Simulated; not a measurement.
# C2H8N2Si: molecular dynamics, part 2 of 2

Aim: follow the molecule's vibrations and see whether its bonds hold. The start is relaxed first. Runs: 196 steps of 0.5 fs under a Nosé-Hoover thermostat at 500 K; 250 steps of 0.5 fs at constant energy, with velocities drawn for 500 K. SMILES of the start: NC1NC[SiH2]1.

RKS PBE0-D4/STO-3G. Earlier steps stand in the parts before.

### Step 9. Run 2

250 steps of 0.5 fs at constant energy, with velocities drawn for 500 K, from the relaxed start.

Input file input.yaml:

```yaml
crystal:
  periodic: [false, false, false]
  atoms:
    - { symbol: "N", position_ang: [-1.747244, 0.414456, 0.638265] }
    - { symbol: C, position_ang: [-0.800533, -0.525663, -0.043297] }
    - { symbol: "N", position_ang: [0.013638, 0.004603, -1.23403] }
    - { symbol: C, position_ang: [1.324351, 0.346558, -0.532973] }
    - { symbol: Si, position_ang: [0.834932, -0.808579, 0.864123] }
    - { symbol: H, position_ang: [-1.220143, 1.317868, 0.783623] }
    - { symbol: H, position_ang: [-2.465921, 0.67946, -0.089277] }
    - { symbol: H, position_ang: [-1.399067, -1.400427, -0.356852] }
    - { symbol: H, position_ang: [-0.438188, 0.88231, -1.614714] }
    - { symbol: H, position_ang: [1.412425, 1.40458, -0.233172] }
    - { symbol: H, position_ang: [2.192756, 0.098606, -1.161702] }
    - { symbol: H, position_ang: [1.370747, -2.147361, 0.781312] }
    - { symbol: H, position_ang: [0.942747, -0.301009, 2.213495] }
basis:
  gaussian: { orbitals: STO-3G }
hamiltonian:
  xc: pbe0
  dispersion: d4
md:
  timestep: 0.5
  n_steps: 250
  ensemble: nve
  temperature: 500.0
  initial_velocities: maxwell_boltzmann
  seed: 989252
```

Run with:

```sh
$ dft run input.yaml --threads 1 --pin off --max-ram 2048MiB --backend cpu --events-out ev --progress --plain --runs-dir out
```

Log (excerpt; [...] marks lines left out):

```text
Warning: RAYON_NUM_THREADS=1 ignored (pool sized by the plan → 1); use --threads N
[...]
Functional definition: PBE0
[...]
545 factors; integrals over basis functions are off by at most 1.4e-5 eV
[...]
mean field -12896.06649835 eV, -473.9217025467 hartree, gradient 5.3e-5 eV, S^2 0.000000; 0 other end points of the search recorded, 0 dependent functions left out
[...]
reference -12896.06651675 eV, -473.9217032227 hartree; 24, 24 occupied and 13, 13 virtual orbitals, 545 factors
md step     0: t =     0.00 fs  T =   500.0 K  F+E_penalty+E_count = -12896.30504659 eV  E_kin = 0.710930 eV  conserved = -12895.59411659 eV  (21 SCF iters)
[...]
md step    17: t =     8.50 fs  T =   143.2 K  F+E_penalty+E_count = -12895.79279892 eV  E_kin = 0.203578 eV  conserved = -12895.58922053 eV  (26 SCF iters, 3 dispersion substeps)
[...]
md step    34: t =    17.00 fs  T =   231.1 K  F+E_penalty+E_count = -12895.91941897 eV  E_kin = 0.328633 eV  conserved = -12895.59078587 eV  (26 SCF iters, 3 dispersion substeps)
[...]
md step    51: t =    25.50 fs  T =   357.0 K  F+E_penalty+E_count = -12896.10019762 eV  E_kin = 0.507544 eV  conserved = -12895.59265379 eV  (26 SCF iters, 3 dispersion substeps)
[...]
md step    68: t =    34.00 fs  T =   156.8 K  F+E_penalty+E_count = -12895.81226848 eV  E_kin = 0.223012 eV  conserved = -12895.58925697 eV  (26 SCF iters, 3 dispersion substeps)
md step    69: t =    34.50 fs  T =   181.4 K  F+E_penalty+E_count = -12895.84754037 eV  E_kin = 0.257901 eV  conserved = -12895.58963982 eV  (26 SCF iters, 3 dispersion substeps)
md step    70: t =    35.00 fs  T =   213.5 K  F+E_penalty+E_count = -12895.89369654 eV  E_kin = 0.303605 eV  conserved = -12895.59009163 eV  (26 SCF iters, 3 dispersion substeps)
```

### Step 10. The log goes on: dynamics from the start

Output, continued (excerpt; [...] marks lines left out):

```text
md step    71: t =    35.50 fs  T =   248.5 K  F+E_penalty+E_count = -12895.94386007 eV  E_kin = 0.353326 eV  conserved = -12895.59053437 eV  (26 SCF iters, 3 dispersion substeps)
[...]
md step    94: t =    47.00 fs  T =   167.5 K  F+E_penalty+E_count = -12895.82678711 eV  E_kin = 0.238102 eV  conserved = -12895.58868498 eV  (26 SCF iters, 3 dispersion substeps)
[...]
md step   117: t =    58.50 fs  T =   187.6 K  F+E_penalty+E_count = -12895.85610218 eV  E_kin = 0.266773 eV  conserved = -12895.58932912 eV  (26 SCF iters, 3 dispersion substeps)
[...]
md step   140: t =    70.00 fs  T =   227.2 K  F+E_penalty+E_count = -12895.91378041 eV  E_kin = 0.323027 eV  conserved = -12895.59075323 eV  (27 SCF iters, 3 dispersion substeps)
[...]
md step   161: t =    80.50 fs  T =   277.1 K  F+E_penalty+E_count = -12895.98574748 eV  E_kin = 0.394036 eV  conserved = -12895.59171122 eV  (26 SCF iters, 3 dispersion substeps)
md step   162: t =    81.00 fs  T =   249.6 K  F+E_penalty+E_count = -12895.94557076 eV  E_kin = 0.354929 eV  conserved = -12895.59064188 eV  (26 SCF iters, 3 dispersion substeps)
```

### Step 11. The output, continued: dynamics from the start

Output, continued (excerpt; [...] marks lines left out):

```text
md step   163: t =    81.50 fs  T =   219.4 K  F+E_penalty+E_count = -12895.90178359 eV  E_kin = 0.312022 eV  conserved = -12895.58976181 eV  (26 SCF iters, 3 dispersion substeps)
[...]
md step   181: t =    90.50 fs  T =   199.9 K  F+E_penalty+E_count = -12895.87296815 eV  E_kin = 0.284205 eV  conserved = -12895.58876309 eV  (26 SCF iters, 3 dispersion substeps)
[...]
md step   199: t =    99.50 fs  T =   329.0 K  F+E_penalty+E_count = -12896.05964639 eV  E_kin = 0.467754 eV  conserved = -12895.59189244 eV  (25 SCF iters, 3 dispersion substeps)
[...]
md step   217: t =   108.50 fs  T =   210.9 K  F+E_penalty+E_count = -12895.88960258 eV  E_kin = 0.299801 eV  conserved = -12895.58980129 eV  (26 SCF iters, 3 dispersion substeps)
[...]
Atom 3 at     1.360387     0.252667    -0.561719 Å, force     0.083283     0.081836     0.074163 eV/Å
Atom 4 at     0.827771    -0.786425     0.879342 Å, force    -0.068214     0.934132     1.152697 eV/Å
Atom 5 at    -1.442974     1.366486     0.707357 Å, force     0.070087    -0.329051    -0.203035 eV/Å
Atom 6 at    -2.611327     0.373575     0.057326 Å, force    -0.607240     0.394569    -0.333508 eV/Å
Atom 7 at    -1.376032    -1.374493    -0.361191 Å, force     0.202993    -0.081457    -0.239521 eV/Å
Atom 8 at    -0.446827     1.036767    -1.396726 Å, force     0.581855    -0.021602    -0.328902 eV/Å
Atom 9 at     1.595280     1.273837    -0.285127 Å, force     0.150363     0.727122    -0.077040 eV/Å
Atom 10 at     2.181998    -0.151678    -1.145668 Å, force     0.328199    -0.008819    -0.574185 eV/Å
Atom 11 at     1.398319    -2.089656     0.851204 Å, force     0.085957    -0.636527     0.160603 eV/Å
Atom 12 at     0.970043    -0.135628     2.225272 Å, force    -0.183739    -0.677564    -1.132913 eV/Å
Dipole moment:     0.043981     0.242689     0.112857 e Å
```

It took 13 min on 1 thread of Intel Xeon Platinum 8259CL at 2.50GHz (Skylake/Cascade Lake), shared host; peak memory 0.13 GiB.

### Step 12. Frames and traces

One step in 10; energies are changes from step 0:

```tsv
time (fs)	T (K)	potential energy change (meV/atom)	total energy change (meV/atom)
0.0	500	0.0	0.00
5.0	299	22.0	0.08
10.0	241	28.6	0.27
15.0	215	31.5	0.37
20.0	193	34.0	0.32
25.0	377	13.5	0.09
30.0	281	24.1	0.14
35.0	214	31.6	0.31
40.0	224	30.5	0.38
45.0	229	29.9	0.28
50.0	341	17.5	0.12
55.0	343	17.3	0.11
60.0	218	31.2	0.31
65.0	186	34.7	0.37
70.0	227	30.1	0.26
75.0	331	18.5	0.09
80.0	291	23.0	0.12
85.0	225	30.4	0.29
90.0	213	31.8	0.38
95.0	245	28.2	0.31
100.0	316	20.3	0.18
105.0	237	29.0	0.20
110.0	254	27.2	0.29
115.0	211	31.9	0.30
120.0	247	27.9	0.23
125.0	337	18.0	0.10
```

time (fs), T (K) and a bar:
```
      0.0        500 ##############################
      5.5        288 ############
     11.0        299 #############
     16.5        208 #####
     21.5        152 
     27.0        212 #####
     32.5        161 #
     38.0        329 ###############
     43.5        292 ############
     49.0        309 ##############
     54.5        321 ###############
     60.0        218 ######
     65.0        186 ###
     70.5        199 ####
     76.0        265 ##########
     81.5        219 ######
     87.0        291 ############
     92.5        288 ############
     98.0        280 ###########
    103.5        174 ##
    108.5        211 #####
    114.0        246 ########
    119.5        257 #########
    125.0        337 ################
```

Maxima of the velocity power spectrum (cm⁻¹, relative height; resolution about 530 cm⁻¹): 1330 (94), 2670 (100), 3470 (34).

### Step 13. Snapshots as a file

Positions (Å) and forces (eV/Å):

```xyz
13
time_fs=15.5 T=194 dE=0.4397
N    -1.729    0.378    0.671   -1.132   -0.685   -0.452
C    -0.755   -0.509   -0.042   -1.885   -0.042   -1.497
N     0.023    0.037   -1.278    0.089   -1.153    1.231
C     1.347    0.307   -0.558   -0.284    0.506    0.416
Si    0.802   -0.792    0.875    0.101    3.135    0.094
H    -1.299    1.323    0.738    0.182    0.598   -0.024
H    -2.630    0.519    0.094    1.254   -0.153    0.280
H    -1.289   -1.394   -0.441   -0.302    0.037    0.649
H    -0.471    0.910   -1.550    0.040    1.158   -0.349
H     1.476    1.356   -0.256    0.086    0.198   -0.036
H     2.199    0.023   -1.168    0.472   -0.173   -0.336
H     1.218   -2.052    0.809    1.330   -3.612   -0.125
H     0.895   -0.299    2.222    0.049    0.187    0.150
13
time_fs=31.0 T=255 dE=0.3509
N    -1.760    0.360    0.698   -0.300    0.436   -0.827
C    -0.847   -0.522   -0.105    2.172    0.043    1.794
N     0.021    0.064   -1.253   -0.064    1.026   -0.476
C     1.388    0.292   -0.552    0.225   -0.231   -1.085
Si    0.829   -0.787    0.879   -0.585   -0.806   -0.804
H    -1.325    1.321    0.645    0.237    0.179    0.313
H    -2.566    0.501    0.030   -0.452    0.081    0.147
H    -1.482   -1.396   -0.340    0.419   -0.033   -0.729
H    -0.302    1.058   -1.554   -0.283   -1.301    0.394
H     1.582    1.382   -0.377   -0.034   -0.826    0.177
H     2.223   -0.106   -1.214   -0.944    0.505    0.787
H     1.410   -2.149    0.954   -0.350    0.823   -0.103
H     0.896   -0.152    2.160   -0.041    0.104    0.412
13
time_fs=47.0 T=167 dE=0.4783
N    -1.792    0.363    0.637    1.375   -0.412    1.188
C    -0.759   -0.518   -0.044   -2.270    0.696   -0.391
N     0.005    0.088   -1.203   -0.236    0.833   -0.912
C     1.362    0.256   -0.594   -0.463   -0.603    1.328
Si    0.823   -0.782    0.863    2.162   -2.315    1.424
H    -1.360    1.304    0.899   -0.081   -0.774   -0.399
H    -2.557    0.599   -0.013   -0.476    0.085   -0.933
H    -1.287   -1.402   -0.444   -0.351   -0.035    0.300
H    -0.417    1.024   -1.489    0.202   -0.454    0.189
H     1.665    1.222   -0.244    0.079    1.537   -0.070
H     2.124   -0.126   -1.224    1.298   -0.573   -1.085
H     1.502   -2.195    1.013   -1.366    2.240   -0.280
H     0.840   -0.090    2.153    0.126   -0.225   -0.360
13
time_fs=62.5 T=280 dE=0.3149
N    -1.823    0.334    0.612    0.145    1.745    0.400
C    -0.801   -0.513   -0.010    0.807   -0.888   -1.560
N    -0.023    0.112   -1.228    0.897   -1.804    0.785
C     1.401    0.256   -0.598   -0.133    0.939   -1.083
Si    0.850   -0.786    0.888   -0.344    0.829    0.373
H    -1.256    1.200    0.897   -0.623   -0.332    0.173
H    -2.362    0.737   -0.211   -0.241   -0.251    0.170
H    -1.335   -1.399   -0.432    0.328    0.116    0.496
H    -0.426    1.053   -1.355   -0.278    1.388   -0.189
H     1.614    1.366   -0.460    0.088   -1.455    0.367
H     2.197   -0.145   -1.301   -0.929    0.324    0.801
H     1.162   -2.184    0.947    0.468   -0.236   -0.049
H     1.038   -0.150    2.210   -0.184   -0.376   -0.685
13
time_fs=78.0 T=178 dE=0.4628
N    -1.847    0.360    0.611   -0.741   -1.269   -1.058
C    -0.795   -0.509   -0.048    0.390    0.705    1.842
N    -0.007    0.114   -1.234   -1.080    0.519   -0.064
C     1.365    0.225   -0.586    0.002   -0.691   -0.134
Si    0.868   -0.784    0.890   -1.869    2.637   -0.570
H    -1.441    1.236    0.975    0.916    0.851    0.195
H    -2.476    0.710   -0.179    0.324   -0.354    0.464
H    -1.296   -1.468   -0.245   -0.231    0.022   -0.922
H    -0.402    1.117   -1.323    0.367   -0.866   -0.037
H     1.672    1.216   -0.351    0.326    1.607    0.139
H     2.106   -0.202   -1.256    0.528   -0.246   -0.240
H     1.380   -2.019    0.830    1.069   -3.288   -0.049
H     1.062   -0.264    2.204   -0.001    0.373    0.434
13
time_fs=94.0 T=293 dE=0.2964
N    -1.840    0.354    0.633   -0.167   -0.587   -0.291
C    -0.780   -0.493   -0.015   -0.849    0.050   -0.871
N    -0.017    0.096   -1.200    1.275    1.870   -0.941
C     1.397    0.260   -0.612   -0.022   -0.132    1.295
Si    0.850   -0.793    0.878    0.657   -1.355   -0.956
H    -1.423    1.306    0.752    0.250    0.464    0.128
H    -2.561    0.511   -0.132    0.206   -0.008    0.272
H    -1.309   -1.328   -0.512   -0.165   -0.411    0.881
H    -0.342    1.095   -1.442   -0.215   -0.949    0.301
H     1.734    1.309   -0.373   -0.506   -0.827   -0.270
H     2.176   -0.214   -1.220   -0.013    0.086   -0.458
H     1.374   -2.212    0.944   -0.579    1.461   -0.048
H     0.930   -0.150    2.131    0.128    0.337    0.957
13
time_fs=109.5 T=236 dE=0.3792
N    -1.805    0.351    0.658    1.100    0.989    0.188
C    -0.796   -0.514   -0.039    0.105    0.315   -0.239
N     0.019    0.115   -1.221   -0.285   -1.947    0.505
C     1.407    0.246   -0.584   -0.341    0.644   -1.107
Si    0.830   -0.782    0.865    0.853   -2.107    1.786
H    -1.383    1.343    0.582   -0.674   -0.875    0.232
H    -2.656    0.401    0.051   -0.216    0.063   -0.453
H    -1.323   -1.452   -0.321    0.134    0.350   -0.334
H    -0.376    1.039   -1.469   -0.325    0.983   -0.086
H     1.606    1.303   -0.328    0.243   -0.168    0.190
H     2.167   -0.058   -1.340   -0.134   -0.135    0.710
H     1.209   -2.284    1.044   -0.328    2.328   -0.459
H     0.988   -0.105    2.183   -0.130   -0.442   -0.932
13
time_fs=125.0 T=337 dE=0.2336
N    -1.770    0.359    0.667    0.481   -0.040    0.092
C    -0.778   -0.489   -0.076   -0.551   -0.684    1.194
N     0.010    0.082   -1.264   -0.575    0.341    0.217
C     1.360    0.253   -0.562    0.083    0.082    0.074
Si    0.828   -0.786    0.879   -0.068    0.934    1.153
H    -1.443    1.367    0.707    0.070   -0.329   -0.203
H    -2.611    0.374    0.057   -0.607    0.395   -0.334
H    -1.376   -1.375   -0.361    0.203   -0.082   -0.239
H    -0.447    1.037   -1.397    0.582   -0.022   -0.329
H     1.595    1.274   -0.285    0.150    0.727   -0.077
H     2.182   -0.152   -1.146    0.328   -0.009   -0.574
H     1.398   -2.090    0.851    0.086   -0.636    0.161
H     0.970   -0.136    2.225   -0.184   -0.678   -1.133
```

Reading of run 2. The temperature starts at 500 K and averages 242 K in the second half, where it ranges from 158 to 342 K. About half is expected from a start at a minimum: kinetic energy passes into potential energy until both shares match. The total energy strays from its start by at most 0.51 meV/atom, 1.9 % of the mean kinetic energy, which is good for a step of 0.5 fs. The bonding pattern survives the run.

### Step 14. What came out

This closing draws on all 2 parts.

| quantity | value |
| --- | --- |
| relaxation of the start | 17 moves, 1.271 eV lower |
| run 1: length | 196 steps of 0.5 fs |
| run 1: temperature, first and last step | 500 and 297 K |
| run 1: temperature, second half | mean 281 K, from 199 to 381 K |
| run 1: potential energy, second half | +32 meV/atom from this run's first step |
| run 1: largest change of the conserved energy | 0.31 meV/atom |
| run 1: bonds formed or broken | 0 |
| run 2: length | 250 steps of 0.5 fs |
| run 2: temperature, first and last step | 500 and 337 K |
| run 2: temperature, second half | mean 242 K, from 158 to 342 K |
| run 2: potential energy, second half | +29 meV/atom from this run's first step |
| run 2: largest change of the total energy | 0.51 meV/atom |
| run 2: bonds formed or broken | 0 |

Mean temperatures of the second halves: 281 K, 242 K. No bond formed or broke in any run. Averages from a run of 125 fs with 13 atoms are rough. The nuclei move classically, without zero-point motion, which matters most for hydrogen. The basis is very small, so the numbers are rough.
